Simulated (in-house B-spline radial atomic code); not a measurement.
**Rg⁹³⁺: starting-point dependence of G0W0 and RPA**

G0W0 and RPA are one-shot methods. How much does the choice of start matter for Rg⁹³⁺?

Method: RPA, second order, AC-SOSEX and G0W0 (contour deformation) on a non-relativistic mean field, all electrons; no spin-orbit coupling, Breit or QED terms. Code: an in-house B-spline radial atomic code, version 1.

## 1. What is computed

| Quantity | Value |
| --- | --- |
| element | roentgenium (Z = 111) |
| charge | +93 |
| electrons | 18 |
| configuration | [Ne] 3s2 3p6 (taken from the isoelectronic series) |
| Hamiltonian | non-relativistic, point nucleus |
| starts | Hartree-Fock, PBE, CAM-B3LYP, BHandHLYP, PBEsol |

Outer shells as boxes (Hund's rule):

Rg93+
```
[Ne] core
3s [↑↓]
3p [↑↓][↑↓][↑↓]
```

## 2. Run with the Hartree-Fock start

Settings, as recorded:

```ini
Z = 111
electrons = 18.0
configuration = [Ne] 3s2 3p6
hamiltonian = nr
method = hf
lmax = 9
spin_polarised = False
box_radius = 1.32
intervals = 47
```

Command:

```console
> python run_gw.py task.json out
```

The settings of every run stand in task.json; they run in order.

Results of the run (chosen fields of its result record, rounded):

```text
{
  "status": "converged",
  "energies [hartree]": {
    "mean_field": -28178.02702,
    "exx_total": -28178.02702,
    "exchange": -247.6664979,
    "rpa": -1.9295502,
    "rpa_summed": -1.9207892,
    "direct_second_order": -2.1157241,
    "second_order_exchange": 0.67914925,
    "sosex": 0.63833105
  },
  "rpa_by_multipole [hartree]": [-0.182717, -1.14731, -0.272836, -0.215273, -0.0547156, -0.0238304, -0.0120464, -0.00671605, -0.00401793, -0.00108945, -0.000237962],
  "polarisability [bohr^3: independent particles, RPA]": [0.00137658, 0.000959105],
  "gap [hartree]": 21.60562,
  "levels [hartree]": [
    {"name": "3p", "occ": 1, "e": -535.6082, "sx": -12.40586, "vxc": -12.40586, "sc": -0.07075011, "z": 0.9898734, "qp": -535.6801, "tail": -0.001200111},
    {"name": "3s", "occ": 1, "e": -546.2011, "sx": -13.57165, "vxc": -13.57165, "sc": 0.9368681, "z": 0.9424414, "qp": -545.2653, "tail": -0.001035273},
    {"name": "2p", "occ": 1, "e": -1289.264, "sx": -29.68531, "vxc": -29.68531, "sc": 0.3675566, "z": 0.9962401, "qp": -1288.897, "tail": -0.0009610095},
    {"name": "3d", "occ": 0, "e": -514.0026, "sx": -5.235278, "vxc": -5.235278, "sc": -0.06377247, "z": 0.9957864, "qp": -514.0679, "tail": -0.001513734}
  ]
}
```

Wall time 1.2 s (1 thread, shared host).

In the record, exx_total is the Hartree-Fock functional on the start's orbitals, rpa_summed the RPA energy up to lmax and rpa the same with the tail beyond it, gap the smallest same-spin excitation energy of the start. For a level, e is the start's value, sx and sc the exchange and correlation self-energies, vxc the start's own term, z the quasi-particle weight, and qp = e + sx − vxc + sc + tail. Deeper levels of weight under 0.85 meet poles of the self-energy and are not shown.

The 3p level moves from -14574.64 to -14576.60 eV (weight 0.99).

The largest part of the RPA energy comes from multipole 1 (60 % of the sum).

## 3. Run with the PBE start

Settings: those of step 2 with these lines changed.

```diff
@@ -4,3 +4,3 @@
 hamiltonian = nr
-method = hf
+method = pbe,pbe
 lmax = 9
```

Main fields:

```text
{
  "status": "converged",
  "energies [hartree]": {
    "mean_field": -28178.14251,
    "exx_total": -28178.01653,
    "exchange": -247.6409514,
    "rpa": -2.2527078,
    "rpa_summed": -2.2439244,
    "direct_second_order": -2.6092991,
    "second_order_exchange": 0.82843701,
    "sosex": 0.75013355
  },
  "rpa_by_multipole [hartree]": [-0.185384, -1.41493, -0.290558, -0.249569, -0.0552899, -0.0239915, -0.0121047, -0.00674061, -0.00402947, -0.0010922, -0.00023852],
  "polarisability [bohr^3: independent particles, RPA]": [0.00202886, 0.00122082],
  "gap [hartree]": 14.20735,
  "levels [hartree]": [
    {"name": "3p", "occ": 1, "e": -532.2592, "sx": -12.42744, "vxc": -9.082871, "sc": -0.04332193, "z": 0.9810768, "qp": -535.6483, "tail": -0.001188314},
    {"name": "2p", "occ": 1, "e": -1279.293, "sx": -29.6681, "vxc": -19.70851, "sc": 0.4400059, "z": 0.9900975, "qp": -1288.813, "tail": -0.0009566247},
    {"name": "2s", "occ": 1, "e": -1301.775, "sx": -29.50898, "vxc": -17.95481, "sc": -0.04505536, "z": 0.9681893, "qp": -1313.375, "tail": -0.000898608},
    {"name": "3d", "occ": 0, "e": -518.0519, "sx": -5.254335, "vxc": -9.320273, "sc": -0.05246891, "z": 0.9929261, "qp": -514.0399, "tail": -0.001513876}
  ]
}
```

It took 1.4 s on 1 thread, shared host.

Highest level 3p: -14483.51 eV in the start, -14575.73 eV after G0W0, weight 0.98.

## 4. Run with the CAM-B3LYP start

Settings: those of step 3 with these lines changed.

```diff
@@ -4,3 +4,3 @@
 hamiltonian = nr
-method = pbe,pbe
+method = camb3lyp
 lmax = 9
```

Main fields:

```text
{
  "status": "converged",
  "energies [hartree]": {
    "mean_field": -28179.56729,
    "exx_total": -28178.01953,
    "exchange": -247.6508998,
    "rpa": -2.1656651,
    "rpa_summed": -2.1568863,
    "direct_second_order": -2.4690602,
    "second_order_exchange": 0.78612615,
    "sosex": 0.71955671
  },
  "rpa_by_multipole [hartree]": [-0.184869, -1.34252, -0.28616, -0.240021, -0.0551694, -0.023958, -0.0120927, -0.00673555, -0.0040271, -0.00109165, -0.000238402],
  "polarisability [bohr^3: independent particles, RPA]": [0.00184082, 0.00115294],
  "gap [hartree]": 15.75831,
  "levels [hartree]": [
    {"name": "3p", "occ": 1, "e": -533.0118, "sx": -12.42438, "vxc": -9.833101, "sc": -0.05319982, "z": 0.983757, "qp": -535.6575, "tail": -0.0011934},
    {"name": "2p", "occ": 1, "e": -1281.361, "sx": -29.67176, "vxc": -21.78295, "sc": 0.4215695, "z": 0.9920953, "qp": -1288.83, "tail": -0.0009364038},
    {"name": "2s", "occ": 1, "e": -1304.139, "sx": -29.51411, "vxc": -20.32517, "sc": -0.1821308, "z": 0.9531167, "qp": -1313.511, "tail": -0.001035986},
    {"name": "3d", "occ": 0, "e": -517.2535, "sx": -5.251223, "vxc": -8.516493, "sc": -0.05486538, "z": 0.9937879, "qp": -514.0446, "tail": -0.001514004}
  ]
}
```

Wall time 1.3 s (1 thread, shared host).

Highest level 3p: -14503.99 eV in the start, -14575.98 eV after G0W0, weight 0.98.

## 5. Run with the BHandHLYP start

Settings: those of step 4 with these lines changed.

```diff
@@ -4,3 +4,3 @@
 hamiltonian = nr
-method = camb3lyp
+method = bhandhlyp
 lmax = 9
```

Main fields:

```text
{
  "status": "converged",
  "energies [hartree]": {
    "mean_field": -28179.30294,
    "exx_total": -28178.02409,
    "exchange": -247.6565514,
    "rpa": -2.0655161,
    "rpa_summed": -2.0567439,
    "direct_second_order": -2.3146169,
    "second_order_exchange": 0.73941698,
    "sosex": 0.68479789
  },
  "rpa_by_multipole [hartree]": [-0.184059, -1.2596, -0.280685, -0.229336, -0.0550001, -0.0239105, -0.0120755, -0.00672834, -0.00402372, -0.00109085, -0.000238237],
  "polarisability [bohr^3: independent particles, RPA]": [0.00163665, 0.00107286],
  "gap [hartree]": 17.89264,
  "levels [hartree]": [
    {"name": "3p", "occ": 1, "e": -533.9708, "sx": -12.41719, "vxc": -10.78282, "sc": -0.06229382, "z": 0.9865682, "qp": -535.6686, "tail": -0.001196756},
    {"name": "3s", "occ": 1, "e": -543.807, "sx": -13.57009, "vxc": -11.18205, "sc": 1.323109, "z": 0.8908253, "qp": -544.8729, "tail": -0.0009501522},
    {"name": "2p", "occ": 1, "e": -1284.349, "sx": -29.67696, "vxc": -24.77014, "sc": 0.3984826, "z": 0.9942723, "qp": -1288.858, "tail": -0.0009542525},
    {"name": "2s", "occ": 1, "e": -1307.625, "sx": -29.52356, "vxc": -23.81367, "sc": -0.5606225, "z": 0.8869142, "qp": -1313.897, "tail": -0.0008219323},
    {"name": "3d", "occ": 0, "e": -516.0781, "sx": -5.245102, "vxc": -7.327854, "sc": -0.05796437, "z": 0.9946939, "qp": -514.0548, "tail": -0.001513685}
  ]
}
```

Wall time 1.2 s (1 thread, shared host).

G0W0 moves 3p down by 46.2 eV, to -14576.29 eV.

## 6. Run with the PBEsol start

Settings: those of step 5 with these lines changed.

```diff
@@ -4,3 +4,3 @@
 hamiltonian = nr
-method = bhandhlyp
+method = pbesol
 lmax = 9
```

Main fields:

```text
{
  "status": "converged",
  "energies [hartree]": {
    "mean_field": -28172.42573,
    "exx_total": -28178.01501,
    "exchange": -247.6176114,
    "rpa": -2.2550261,
    "rpa_summed": -2.2462426,
    "direct_second_order": -2.6131479,
    "second_order_exchange": 0.82959781,
    "sosex": 0.75095418
  },
  "rpa_by_multipole [hartree]": [-0.185419, -1.41682, -0.290699, -0.24982, -0.0552906, -0.0239917, -0.0121048, -0.00674068, -0.00402951, -0.00109222, -0.00023852],
  "polarisability [bohr^3: independent particles, RPA]": [0.00203429, 0.00122269],
  "gap [hartree]": 14.16519,
  "levels [hartree]": [
    {"name": "3p", "occ": 1, "e": -532.1919, "sx": -12.4278, "vxc": -9.013583, "sc": -0.04178419, "z": 0.9809482, "qp": -535.6491, "tail": -0.001187792},
    {"name": "2p", "occ": 1, "e": -1279.14, "sx": -29.66529, "vxc": -19.5441, "sc": 0.4417088, "z": 0.9898253, "qp": -1288.82, "tail": -0.0009564035},
    {"name": "2s", "occ": 1, "e": -1301.574, "sx": -29.50418, "vxc": -17.74354, "sc": -0.0386163, "z": 0.9683906, "qp": -1313.374, "tail": -0.0008988456},
    {"name": "3d", "occ": 0, "e": -518.0267, "sx": -5.254538, "vxc": -9.292994, "sc": -0.05211356, "z": 0.9928931, "qp": -514.0419, "tail": -0.001513851}
  ]
}
```

Wall time 1.2 s (1 thread, shared host).

Highest level 3p: -14481.68 eV in the start, -14575.75 eV after G0W0, weight 0.98.

## 7. The members side by side

```
       start  level  mean field (eV)  G0W0 (eV)  weight  RPA (hartree)  RPA+SOSEX (hartree)  α, direct RPA (bohr³)   time
Hartree-Fock     3p        -14574.64  -14576.60   0.990       -1.92955             -1.29122              0.0009591  1.2 s
         PBE     3p        -14483.51  -14575.73   0.981       -2.25271             -1.50257               0.001221  1.4 s
   CAM-B3LYP     3p        -14503.99  -14575.98   0.984       -2.16567             -1.44611               0.001153  1.3 s
   BHandHLYP     3p        -14530.08  -14576.29   0.987       -2.06552             -1.38072               0.001073  1.2 s
      PBEsol     3p        -14481.68  -14575.75   0.981       -2.25503             -1.50407               0.001223  1.2 s
```

Times are single runs on a shared host.

## 8. Outcome

```
                                       quantity                       value
highest level, mean field (range over the runs)   -14574.64 to -14481.68 eV
      highest level, G0W0 (range over the runs)   -14576.60 to -14575.73 eV
                         RPA correlation energy    -2.255 to -1.930 hartree
                                      RPA+SOSEX  -1.5041 to -1.2912 hartree
```

What this shows: Across the starts the mean-field level varies by 93.0 eV and the G0W0 level by 0.87 eV (0.93 % as much). Starts without exact exchange bind the level too weakly, through self-interaction, and G0W0 pulls it down by 92 to 94 eV. RPA gives the most correlation on PBEsol and the least on Hartree-Fock (14 % apart); over the runs it loosely follows the gap of the start, as smaller excitation energies give more correlation. For so heavy an element the non-relativistic levels are a model, not the real atom's.
